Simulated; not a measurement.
**interstitial Si in Si: molecular dynamics**

Purpose: to see whether the interstitial stays in its void or moves on. The start is relaxed first. Runs: 210 steps of 2 fs under a Nosé-Hoover thermostat at 900 K; 300 steps of 2 fs at constant energy, with velocities drawn for 1260 K. The host cell (diamond) has 16 atoms; the extra atom is the last.

Method: DFT PBEsol, plane waves, PAW, scalar-relativistic, no spin polarisation.

## (1) The structure to begin with

The cell holds 17 atoms (Si17): a = 7.679 Å, b = 7.679 Å, c = 7.679 Å, α = 60.00°, β = 60.00°, γ = 60.00°.

The coordinates stand in the first input below.

## (2) Relaxing the start

Contents of input.yaml:

```yaml
crystal:
  lattice:
    - [0.0, 5.43, 5.43]
    - [5.43, 0.0, 5.43]
    - [5.43, 5.43, 0.0]
  atoms:
    - { symbol: Si, position: [0.0, 0.0, 0.0] }
    - { symbol: Si, position: [0.125, 0.125, 0.125] }
    - { symbol: Si, position: [0.0, 0.0, 0.5] }
    - { symbol: Si, position: [0.125, 0.125, 0.625] }
    - { symbol: Si, position: [0.0, 0.5, 0.0] }
    - { symbol: Si, position: [0.125, 0.625, 0.125] }
    - { symbol: Si, position: [0.0, 0.5, 0.5] }
    - { symbol: Si, position: [0.125, 0.625, 0.625] }
    - { symbol: Si, position: [0.5, 0.0, 0.0] }
    - { symbol: Si, position: [0.625, 0.125, 0.125] }
    - { symbol: Si, position: [0.5, 0.0, 0.5] }
    - { symbol: Si, position: [0.625, 0.125, 0.625] }
    - { symbol: Si, position: [0.5, 0.5, 0.0] }
    - { symbol: Si, position: [0.625, 0.625, 0.125] }
    - { symbol: Si, position: [0.5, 0.5, 0.5] }
    - { symbol: Si, position: [0.625, 0.625, 0.625] }
    - { symbol: Si, position: [0.811547, 0.8190041, 0.5562085] }
basis:
  ecutwfc: 420.0
kpoints:
  mp_grid: { grid: [2, 2, 2] }
hamiltonian:
  xc: pbesol
  pseudopotentials: { kind: paw, paw: { folder: soft_1 } }
scf:
  occupations: { method: fermi_dirac, width: 0.02 }
  lower_state_search: "off"
relax:
  f_tol: 0.08
  max_steps: 25
  adjacent_minimum: "off"
```

Launch:

```bash
$ dft run input.yaml --threads 1 --pin off --max-ram 3072MiB --backend cpu --events-out ev --progress --plain --runs-dir out
```

The program printed:

```text
Warning: <dir> the record states the generating functional pbe (its physics header spells it `PBE`), which answers neither for hamiltonian.xc's functional nor for the pbesol family's — results may be inconsistent (PPs are generated against a specific XC)
Warning: RAYON_NUM_THREADS=1 ignored (pool sized by the plan → 1); use --threads N
Engine: dft, aarch64-unknown-linux-gnu
Pseudopotentials: kind: paw
Pseudopotential: Si, paw, valence charge 4, recommended cutoff 420 eV (normal), <dir>
Functional definition: PBEsol
  exchange = pbesol_x
  correlation = pbesol_c
Crystal: 17 atoms, lattice volume = 320.206 Å³
Basis set: ecut = 420 eV, 6231 PW (Γ), exchange–correlation on 108×108×108 points (8 copies of the dense FFT grid, shifted against one another)
Bands: 51, of which v1, the nominal top of the filled ones, is band 34 counted from 1 (33 counted from 0)
Symmetry: 1 space group operations
Space group: P1 (ITA 1), of the structure as read, at distance tolerance 6.8e-5 Å
k-points: 8
Non-local potential: Si, projectors of the file, l = 0: 2, l = 1: 2, l = 2: 1
PAW form: soft (Blöchl's): semilocal exchange-correlation on the pseudo side does not see the compensation charge
PAW frozen core: Si, regenerated for the run's functional, and the local potential with it (the file was generated under x = pbe(κ = 0.804, μ = 0.2195149727645171), c = pbe(β = 0.06672455060314922))
PAW one-centre angular grid: Si, 110 points (default); XC on 64 Gauss nodes
Initial density: superposition of atomic densities (chi_scale 0.1, normalization cell)
Initial wavefunctions: pseudopotential atomic-orbital guess
Functional: x = pbesol(κ = 0.804, μ = 0.12345679012345678), c = pbesol(β = 0.046)
SCF iter   1: F=—  HF=-10562.677557 eV  |F-HF|=—  |Δ(HF+E_count)|=         —  Δρ=4.62e-2  dr2=8.03e0  ethr=3.10e-3  ⟨swp⟩=9.1  Hψ=2468  notcnv=0  defer=32
preconditioner: auto → Resta (q_TF=auto, 2.107 Å⁻¹)  ε∞=5.4  [insulator: Δε(μ)=0.410 eV  Ē_g=8.140 eV  σ=0.020 eV  W_gap=0.60  n_scr=58 (ndim 8)  ℏωp=17.1 eV  f_vac=0.000  D(μ)=8.98/eV (n_scr^D=58)  ε∞_Penn≈5.4]
SCF iter   2: F=—  HF=-10560.975359 eV  |F-HF|=—  |Δ(HF+E_count)|=    1.70e0  Δρ=2.57e-2  dr2=2.13e0  ethr=3.10e-3  ⟨swp⟩=3.0  Hψ=655  notcnv=0  defer=79
SCF iter   3: F=—  HF=-10560.360072 eV  |F-HF|=—  |Δ(HF+E_count)|=   6.15e-1  Δρ=3.65e-3  dr2=1.01e-1  ethr=3.10e-3  ⟨swp⟩=3.0  Hψ=650  notcnv=0  defer=79
SCF iter   4: F=—  HF=-10560.349017 eV  |F-HF|=—  |Δ(HF+E_count)|=   1.11e-2  Δρ=1.22e-3  dr2=5.36e-3  ethr=1.49e-4  ⟨swp⟩=3.2  Hψ=576  notcnv=0  defer=79
SCF iter   5: F=—  HF=-10560.352325 eV  |F-HF|=—  |Δ(HF+E_count)|=   3.31e-3  Δρ=2.10e-4  dr2=3.51e-4  ethr=7.88e-6  ⟨swp⟩=2.0  Hψ=647  notcnv=0  defer=79
SCF iter   6: F=-10560.352362 eV  HF=-10560.352357 eV  |F-HF|=5.03e-6  |Δ(HF+E_count)|=   3.23e-5  Δρ=6.20e-5  dr2=1.35e-5  ethr=1.47e-7  ⟨swp⟩=3.1  Hψ=1519  notcnv=0
SCF 1 converged in 6 iterations: F = -10560.352362 eV  dr2 = 1.35e-5
relax step   1: F+E_penalty+E_count = -10560.35236241 eV  Δ(F+E_penalty+E_count) = +0.000e0 eV  max|allowed force component| = 2.333e0 eV/Å  Δτ_max = 0.0000 Å  (6 SCF iters, dr2 threshold 1.00e-4 eV, accepted)
Initial density: handed on by an earlier stage of this run
Initial wavefunctions: those handed on with the density
iter 1 solved again at ethr=2.53e-4 eV; its pass at ethr=3.10e-3 eV (dr2=1.72e-1 eV) is discarded
SCF iter   1: F=—  HF=-10561.099568 eV  |F-HF|=—  |Δ(HF+E_count)|=         —  Δρ=6.08e-3  dr2=1.71e-1  ethr=2.53e-4  ⟨swp⟩=1.8  Hψ=1839  notcnv=0  defer=69
preconditioner: auto → Kerker (q_TF=auto, 2.107 Å⁻¹)  [metal: Δε(μ)=0.001 eV  Ē_g=7.958 eV  σ=0.020 eV  W_gap=0.01  n_scr=58 (ndim 8)  ℏωp=17.1 eV  f_vac=0.000  D(μ)=6.32/eV (n_scr^D=26)]
SCF iter   2: F=—  HF=-10561.068776 eV  |F-HF|=—  |Δ(HF+E_count)|=   3.08e-2  Δρ=3.43e-3  dr2=4.71e-2  ethr=2.52e-4  ⟨swp⟩=1.9  Hψ=379  notcnv=0  defer=69
SCF iter   3: F=—  HF=-10561.057996 eV  |F-HF|=—  |Δ(HF+E_count)|=   1.08e-2  Δρ=3.48e-4  dr2=5.19e-4  ethr=6.92e-5  ⟨swp⟩=3.0  Hψ=575  notcnv=0  defer=83
SCF iter   4: F=-10561.058021 eV  HF=-10561.058028 eV  |F-HF|=7.87e-6  |Δ(HF+E_count)|=   3.29e-5  Δρ=6.99e-5  dr2=2.91e-5  ethr=1.47e-7  ⟨swp⟩=3.1  Hψ=1555  notcnv=0
SCF 2 converged in 4 iterations: F = -10561.058021 eV  dr2 = 2.91e-5
relax step   2: F+E_penalty+E_count = -10561.05802054 eV  Δ(F+E_penalty+E_count) = -7.057e-1 eV  max|allowed force component| = 1.025e0 eV/Å  Δτ_max = 0.1237 Å  (4 SCF iters, dr2 threshold 1.00e-4 eV, accepted)
iter 1 solved again at ethr=3.68e-4 eV; its pass at ethr=3.10e-3 eV (dr2=2.51e-1 eV) is discarded
SCF iter   1: F=—  HF=-10561.369799 eV  |F-HF|=—  |Δ(HF+E_count)|=         —  Δρ=9.17e-3  dr2=2.55e-1  ethr=3.68e-4  ⟨swp⟩=1.0  Hψ=1870  notcnv=0  defer=75
preconditioner: auto → Kerker (q_TF=auto, 2.107 Å⁻¹)  [metal: Δε(μ)=0.001 eV  Ē_g=7.919 eV  σ=0.020 eV  W_gap=0.01  n_scr=58 (ndim 8)  ℏωp=17.1 eV  f_vac=0.000  D(μ)=6.34/eV (n_scr^D=26)]
SCF iter   2: F=—  HF=-10561.327969 eV  |F-HF|=—  |Δ(HF+E_count)|=   4.18e-2  Δρ=5.31e-3  dr2=7.80e-2  ethr=3.68e-4  ⟨swp⟩=1.0  Hψ=330  notcnv=0  defer=75
preconditioner: auto → Resta (q_TF=auto, 2.107 Å⁻¹)  ε∞=5.7  [insulator: Δε(μ)=0.240 eV  Ē_g=7.922 eV  σ=0.020 eV  W_gap=0.50  n_scr=58 (ndim 8)  ℏωp=17.1 eV  f_vac=0.000  D(μ)=6.44/eV (n_scr^D=26)  ε∞_Penn≈5.7]
SCF iter   3: F=—  HF=-10561.310384 eV  |F-HF|=—  |Δ(HF+E_count)|=   1.76e-2  Δρ=3.41e-4  dr2=4.93e-4  ethr=1.15e-4  ⟨swp⟩=2.5  Hψ=522  notcnv=0  defer=78
SCF iter   4: F=—  HF=-10561.310571 eV  |F-HF|=—  |Δ(HF+E_count)|=   1.87e-4  Δρ=1.27e-4  dr2=5.53e-5  ethr=7.26e-7  ⟨swp⟩=2.0  Hψ=586  notcnv=0  defer=78
SCF iter   5: F=-10561.310571 eV  HF=-10561.310576 eV  |F-HF|=5.05e-6  |Δ(HF+E_count)|=   4.94e-6  Δρ=2.60e-5  dr2=7.31e-6  ethr=8.13e-8  ⟨swp⟩=4.0  Hψ=1251  notcnv=0
SCF 3 converged in 5 iterations: F = -10561.310571 eV  dr2 = 7.31e-6
relax step   3: F+E_penalty+E_count = -10561.31057112 eV  Δ(F+E_penalty+E_count) = -2.526e-1 eV  max|allowed force component| = 1.333e-1 eV/Å  Δτ_max = 0.1671 Å  (5 SCF iters, dr2 threshold 6.56e-5 eV, accepted)
SCF iter   1: F=—  HF=-10561.341371 eV  |F-HF|=—  |Δ(HF+E_count)|=         —  Δρ=4.49e-3  dr2=6.67e-2  ethr=9.20e-4  ⟨swp⟩=4.6  Hψ=1126  notcnv=0  defer=76
preconditioner: auto → Resta (q_TF=auto, 2.107 Å⁻¹)  ε∞=5.7  [insulator: Δε(μ)=0.052 eV  Ē_g=7.904 eV  σ=0.020 eV  W_gap=0.55  n_scr=58 (ndim 8)  ℏωp=17.1 eV  f_vac=0.000  D(μ)=5.74/eV (n_scr^D=26)  ε∞_Penn≈5.7]
SCF iter   2: F=—  HF=-10561.331055 eV  |F-HF|=—  |Δ(HF+E_count)|=   1.03e-2  Δρ=2.45e-3  dr2=1.35e-2  ethr=9.81e-5  ⟨swp⟩=2.1  Hψ=505  notcnv=0  defer=78
SCF iter   3: F=—  HF=-10561.328600 eV  |F-HF|=—  |Δ(HF+E_count)|=   2.46e-3  Δρ=6.84e-4  dr2=2.60e-3  ethr=1.98e-5  ⟨swp⟩=2.9  Hψ=585  notcnv=0  defer=78
SCF iter   4: F=—  HF=-10561.328214 eV  |F-HF|=—  |Δ(HF+E_count)|=   3.86e-4  Δρ=8.48e-5  dr2=3.19e-5  ethr=3.83e-6  ⟨swp⟩=2.8  Hψ=531  notcnv=0  defer=78
SCF iter   5: F=—  HF=-10561.328179 eV  |F-HF|=—  |Δ(HF+E_count)|=   3.55e-5  Δρ=2.11e-5  dr2=2.04e-6  ethr=4.68e-8  ⟨swp⟩=2.0  Hψ=586  notcnv=0  defer=78
SCF iter   6: F=—  HF=-10561.328179 eV  |F-HF|=—  |Δ(HF+E_count)|=   4.85e-7  Δρ=4.74e-6  dr2=1.36e-7  ethr=3.01e-9  ⟨swp⟩=2.1  Hψ=533  notcnv=0  defer=78
SCF iter   7: F=-10561.328179 eV  HF=-10561.328179 eV  |F-HF|=6.89e-10  |Δ(HF+E_count)|=   4.97e-8  Δρ=1.15e-6  dr2=7.42e-9  ethr=1.47e-10  ⟨swp⟩=4.2  Hψ=1246  notcnv=0
SCF 4 converged in 7 iterations: F = -10561.328179 eV  dr2 = 7.42e-9
relax step   4: F+E_penalty+E_count = -10561.32817916 eV  Δ(F+E_penalty+E_count) = -1.761e-2 eV  max|allowed force component| = 6.574e-2 eV/Å  Δτ_max = 0.1074 Å  (7 SCF iters, accepted)
SCF iter   1: F=—  HF=-10561.336184 eV  |F-HF|=—  |Δ(HF+E_count)|=         —  Δρ=1.56e-3  dr2=1.43e-2  ethr=1.06e-4  ⟨swp⟩=4.2  Hψ=957  notcnv=0  defer=78
preconditioner: auto → Resta (q_TF=auto, 2.107 Å⁻¹)  ε∞=5.7  [insulator: Δε(μ)=0.082 eV  Ē_g=7.900 eV  σ=0.020 eV  W_gap=0.76  n_scr=58 (ndim 8)  ℏωp=17.1 eV  f_vac=0.000  D(μ)=3.50/eV (n_scr^D=14)  ε∞_Penn≈5.7]
SCF iter   2: F=—  HF=-10561.333541 eV  |F-HF|=—  |Δ(HF+E_count)|=   2.64e-3  Δρ=7.52e-4  dr2=1.78e-3  ethr=2.10e-5  ⟨swp⟩=1.0  Hψ=472  notcnv=0  defer=78
SCF iter   3: F=—  HF=-10561.333201 eV  |F-HF|=—  |Δ(HF+E_count)|=   3.40e-4  Δρ=2.23e-4  dr2=1.31e-4  ethr=2.62e-6  ⟨swp⟩=2.9  Hψ=541  notcnv=0  defer=78
SCF iter   4: F=—  HF=-10561.333188 eV  |F-HF|=—  |Δ(HF+E_count)|=   1.27e-5  Δρ=4.01e-5  dr2=6.44e-6  ethr=1.93e-7  ⟨swp⟩=2.5  Hψ=591  notcnv=0  defer=78
SCF iter   5: F=—  HF=-10561.333149 eV  |F-HF|=—  |Δ(HF+E_count)|=   3.96e-5  Δρ=9.28e-6  dr2=4.85e-7  ethr=9.47e-9  ⟨swp⟩=2.0  Hψ=457  notcnv=0  defer=78
SCF iter   6: F=-10561.333149 eV  HF=-10561.333149 eV  |F-HF|=7.18e-9  |Δ(HF+E_count)|=   1.04e-7  Δρ=2.72e-6  dr2=3.04e-8  ethr=1.47e-10  ⟨swp⟩=4.5  Hψ=1312  notcnv=0
SCF 5 converged in 6 iterations: F = -10561.333149 eV  dr2 = 3.04e-8
relax step   5: F+E_penalty+E_count = -10561.33314870 eV  Δ(F+E_penalty+E_count) = -4.970e-3 eV  max|allowed force component| = 3.195e-2 eV/Å  Δτ_max = 0.0424 Å  (6 SCF iters, accepted)
SCF iter   1: F=—  HF=-10561.341117 eV  |F-HF|=—  |Δ(HF+E_count)|=         —  Δρ=2.84e-3  dr2=2.60e-2  ethr=1.04e-3  ⟨swp⟩=4.4  Hψ=1061  notcnv=0  defer=78
preconditioner: auto → Resta (q_TF=auto, 2.107 Å⁻¹)  ε∞=5.7  [insulator: Δε(μ)=0.159 eV  Ē_g=7.885 eV  σ=0.020 eV  W_gap=0.96  n_scr=58 (ndim 8)  ℏωp=17.1 eV  f_vac=0.000  D(μ)=1.10/eV (n_scr^D=0)  ε∞_Penn≈5.7]
SCF iter   2: F=—  HF=-10561.336404 eV  |F-HF|=—  |Δ(HF+E_count)|=   4.71e-3  Δρ=1.60e-3  dr2=7.10e-3  ethr=3.82e-5  ⟨swp⟩=2.1  Hψ=545  notcnv=0  defer=78
SCF iter   3: F=—  HF=-10561.334789 eV  |F-HF|=—  |Δ(HF+E_count)|=   1.62e-3  Δρ=1.33e-4  dr2=6.32e-5  ethr=1.04e-5  ⟨swp⟩=2.8  Hψ=567  notcnv=0  defer=78
SCF iter   4: F=—  HF=-10561.334759 eV  |F-HF|=—  |Δ(HF+E_count)|=   2.95e-5  Δρ=3.39e-5  dr2=6.11e-6  ethr=9.29e-8  ⟨swp⟩=2.0  Hψ=560  notcnv=0  defer=78
SCF iter   5: F=—  HF=-10561.334759 eV  |F-HF|=—  |Δ(HF+E_count)|=   3.03e-7  Δρ=9.97e-6  dr2=7.52e-7  ethr=8.99e-9  ⟨swp⟩=2.0  Hψ=479  notcnv=0  defer=78
SCF iter   6: F=-10561.334759 eV  HF=-10561.334759 eV  |F-HF|=1.66e-8  |Δ(HF+E_count)|=   5.46e-8  Δρ=3.42e-6  dr2=8.27e-8  ethr=1.47e-10  ⟨swp⟩=5.0  Hψ=1369  notcnv=0
SCF 6 converged in 6 iterations: F = -10561.334759 eV  dr2 = 8.27e-8
relax step   6: F+E_penalty+E_count = -10561.33475939 eV  Δ(F+E_penalty+E_count) = -1.611e-3 eV  max|allowed force component| = 6.866e-2 eV/Å  Δτ_max = 0.0898 Å  (6 SCF iters, accepted)
SCF converged after 6 iterations
Free energy (F): -10561.334759 eV
Harris-Foulkes:  -10561.334759 eV  (|F-HF|=1.66e-8)
Internal energy: -10561.331996 eV  (E = F + TS)
E sigma→0 (E₀):  -10561.333378 eV
Entropy (-TS):   -0.002764 eV (-0.163 meV/atom)
Fermi energy:    6.955318 eV
--- Per-component energies (eV) ---
  E_band       = 111.326634
  E_kinetic    = 699.525247
  E_local      = -385.036348  (includes V_loc(G=0)·N_el)
  E_nonlocal   = 389.049591
  E_hartree    = 126.036612
  E_xc         = -954.668519
  E_vxc        = -817.906616  (∫ρ·V_xc dr)
  E_paw        = -8460.968626  (= ΣΔE_a)
  E_vpaw       = -26.381221  (= ΣTr[D̂ρ^β])
  E_aug_tail   = 0.000638  (compensation charges beyond the density's cutoff)
  E_ewald      = -1975.807122
  E_core_change = 0.536532  (= ΣΔE_core)
  E_smearing   = -0.002764  (= −TS)
  E_closure    = -0.000000  (closes the sum)
  Σ components = -10561.334759   (vs F -10561.334759, Δ=0.00e0)
--- Forces (eV/Å), atoms counted from 1 ---
  atom   1  Si    -0.00826285    -0.00872206     0.00861998
  atom   2  Si    -0.03262475    -0.02841516    -0.04998893
  atom   3  Si     0.02678651     0.02982071    -0.00517902
  atom   4  Si     0.00040697    -0.00659667     0.00509928
  atom   5  Si     0.02109711    -0.06569975    -0.02464090
  atom   6  Si     0.05322402    -0.02983446     0.03070465
  atom   7  Si    -0.00018871     0.03519279    -0.03458690
  atom   8  Si    -0.02339706    -0.01960571     0.01632169
  atom   9  Si    -0.05859712     0.02322808    -0.02209140
  atom  10  Si    -0.03232369     0.04891031     0.02897087
  atom  11  Si     0.02547412     0.00629634    -0.02790846
  atom  12  Si    -0.02693441    -0.01318740     0.01544066
  atom  13  Si     0.02044197     0.02510522     0.06424583
  atom  14  Si     0.06865581     0.06839101    -0.06846302
  atom  15  Si    -0.02677345    -0.03196157     0.03070324
  atom  16  Si    -0.02303779    -0.01371522     0.02159374
  atom  17  Si     0.01604252    -0.01921845     0.01117098
  max |Σ_I F_I| component: 1.23e-5 eV/Å
--- Relaxed structure (6 steps of the walk, 6 accepted, 0 SCFs on fresh bases) ---
  F+E_penalty+E_count = -10561.33475939 eV   max|allowed force component| = 6.866e-2 eV/Å
  atoms:
    - { symbol: Si, position: [-0.02710582216297641, -0.026634171966375863, 0.08074227008931902] }
    - { symbol: Si, position: [0.12893622115661998, 0.12943686186718187, 0.13576535208680116] }
    - { symbol: Si, position: [0.011760257735250053, 0.012607721071717622, 0.5080595954958591] }
    - { symbol: Si, position: [0.10115242966225413, 0.10147171698690816, 0.6961569186756433] }
    - { symbol: Si, position: [0.01552049503978073, 0.4993957225626956, -0.013885294121406683] }
    - { symbol: Si, position: [0.12893933471769708, 0.6062313224354123, 0.13577511147791532] }
    - { symbol: Si, position: [0.01195696352655587, 0.46786286500640073, 0.5080281019666172] }
    - { symbol: Si, position: [0.14928325988715446, 0.6183812924330299, 0.6147335116335333] }
    - { symbol: Si, position: [0.49895038160391303, 0.015878280840258246, -0.013904078402021208] }
    - { symbol: Si, position: [0.6057576761205159, 0.1294321073588583, 0.13576365268277463] }
    - { symbol: Si, position: [0.46749900071979567, 0.012542291148141343, 0.5080687731096935] }
    - { symbol: Si, position: [0.6177743951642696, 0.1495539259705933, 0.6146703368662026] }
    - { symbol: Si, position: [0.49886535384080316, 0.49941656485699853, -0.01388806744115667] }
    - { symbol: Si, position: [0.6457369267154296, 0.6461150098044166, 0.06232118585329027] }
    - { symbol: Si, position: [0.5190579249715122, 0.5193187705639912, 0.4425008356818734] }
    - { symbol: Si, position: [0.6174612617296176, 0.6184673644222323, 0.6147189513807283] }
    - { symbol: Si, position: [0.8200009395718079, 0.8195264546375404, 0.5405813429643341] }
```

Run time: 31 s. Hardware: 1 thread of Arm Neoverse V1, shared host; peak memory 0.5 GiB.

The steps of the relaxation:

| step | energy from step 1 (eV/cell) | largest force component (eV/Å) |
| --- | --- | --- |
| 1 | 0.0000 | 2.3327 |
| 2 | -0.7057 | 1.0245 |
| 3 | -0.9582 | 0.1333 |
| 4 | -0.9758 | 0.0657 |
| 5 | -0.9808 | 0.0320 |
| 6 | -0.9824 | 0.0687 |

Step 1 is the start.

Largest move: Si1, 0.51 Å.

## (3) Run 1

210 steps of 2 fs under a Nosé-Hoover thermostat at 900 K, from the relaxed start.

Contents of input.yaml:

```yaml
crystal:
  lattice:
    - [0.0, 5.43, 5.43]
    - [5.43, 0.0, 5.43]
    - [5.43, 5.43, 0.0]
  atoms:
    - { symbol: Si, position: [-0.02710582, -0.02663417, 0.08074227] }
    - { symbol: Si, position: [0.12893622, 0.12943686, 0.13576535] }
    - { symbol: Si, position: [0.01176026, 0.01260772, 0.5080596] }
    - { symbol: Si, position: [0.10115243, 0.10147172, 0.69615692] }
    - { symbol: Si, position: [0.0155205, 0.49939572, -0.01388529] }
    - { symbol: Si, position: [0.12893933, 0.60623132, 0.13577511] }
    - { symbol: Si, position: [0.01195696, 0.46786287, 0.5080281] }
    - { symbol: Si, position: [0.14928326, 0.61838129, 0.61473351] }
    - { symbol: Si, position: [0.49895038, 0.01587828, -0.01390408] }
    - { symbol: Si, position: [0.60575768, 0.12943211, 0.13576365] }
    - { symbol: Si, position: [0.467499, 0.01254229, 0.50806877] }
    - { symbol: Si, position: [0.6177744, 0.14955393, 0.61467034] }
    - { symbol: Si, position: [0.49886535, 0.49941656, -0.01388807] }
    - { symbol: Si, position: [0.64573693, 0.64611501, 0.06232119] }
    - { symbol: Si, position: [0.51905792, 0.51931877, 0.44250084] }
    - { symbol: Si, position: [0.61746126, 0.61846736, 0.61471895] }
    - { symbol: Si, position: [0.82000094, 0.81952645, 0.54058134] }
basis:
  ecutwfc: 420.0
kpoints:
  mp_grid: { grid: [2, 2, 2] }
hamiltonian:
  xc: pbesol
  pseudopotentials: { kind: paw, paw: { folder: soft_1 } }
scf:
  occupations: { method: fermi_dirac, width: 0.02 }
  lower_state_search: "off"
md:
  timestep: 2
  n_steps: 210
  ensemble: nvt_nose_hoover
  temperature: 900.0
  initial_velocities: maxwell_boltzmann
  seed: 976140
  nose_hoover: { tau: 100.0, chain_length: 3 }
```

Launch:

```bash
$ dft run input.yaml --threads 1 --pin off --max-ram 3072MiB --backend cpu --events-out ev --progress --plain --runs-dir out
```

The program printed (excerpt; [...] marks lines left out):

```text
Warning: md: disabling space-group detection — thermal motion breaks the input geometry's symmetry, so no spatial operation reduces the k-mesh or symmetrises the density; time reversal is kept, so that k and −k are solved as one point where they differ and the mesh holds both, and exact [...]
Warning: <dir> the record states the generating functional pbe (its physics header spells it `PBE`), which answers neither for hamiltonian.xc's functional nor for the pbesol family's — results may be inconsistent (PPs are generated against a specific XC)
Warning: RAYON_NUM_THREADS=1 ignored (pool sized by the plan → 1); use --threads N
[...]
Pseudopotentials: kind: paw
[...]
md step    10: t =    20.00 fs  T =   292.6 K  F+E_penalty+E_count = -10560.06450258 eV  E_kin = 0.605144 eV  conserved = -10559.46610069 eV  (6 SCF iters)
[...]
md step    15: t =    30.00 fs  T =   430.8 K  F+E_penalty+E_count = -10560.33881424 eV  E_kin = 0.890990 eV  conserved = -10559.46958471 eV  (3 SCF iters)
[...]
md step    20: t =    40.00 fs  T =   504.7 K  F+E_penalty+E_count = -10560.45936708 eV  E_kin = 1.043749 eV  conserved = -10559.46947978 eV  (6 SCF iters)
md step    21: t =    42.00 fs  T =   495.9 K  F+E_penalty+E_count = -10560.43303930 eV  E_kin = 1.025601 eV  conserved = -10559.46909185 eV  (3 SCF iters)
md step    22: t =    44.00 fs  T =   484.2 K  F+E_penalty+E_count = -10560.40047220 eV  E_kin = 1.001430 eV  conserved = -10559.46872590 eV  (4 SCF iters)
```

## (4) The log goes on: dynamics from the start

The log, continued (excerpt; [...] marks lines left out):

```text
md step    23: t =    46.00 fs  T =   472.3 K  F+E_penalty+E_count = -10560.36741796 eV  E_kin = 0.976888 eV  conserved = -10559.46844966 eV  (4 SCF iters)
[...]
md step    35: t =    70.00 fs  T =   451.4 K  F+E_penalty+E_count = -10560.20086346 eV  E_kin = 0.933464 eV  conserved = -10559.46910652 eV  (3 SCF iters)
[...]
  atom   5  Si    -0.39007921     0.97023064     0.67914845
  atom   6  Si    -1.25803106     0.48551791     1.08484601
  atom   7  Si     0.46265723    -0.09892950    -1.71471745
  atom   8  Si     0.35798989     0.19554201     1.00027585
[...]
--- Band table (eV; the first three rows and the last of 8) ---
[...]
--- MD trajectory: 210 steps, t = 0.0 → 420.0 fs ---
  final state: T = 886.4 K   F+E_penalty+E_count = -10559.00091632 eV   E_kin = 1.833266 eV
  conserved energy: peak-to-peak 1.039e-2 eV (6.112e-4 eV/atom) over 420.0 fs
```

It took 15 min on 1 thread of Arm Neoverse V1, shared host; peak memory 0.59 GiB.

(Part 1 of 3 ends here.)
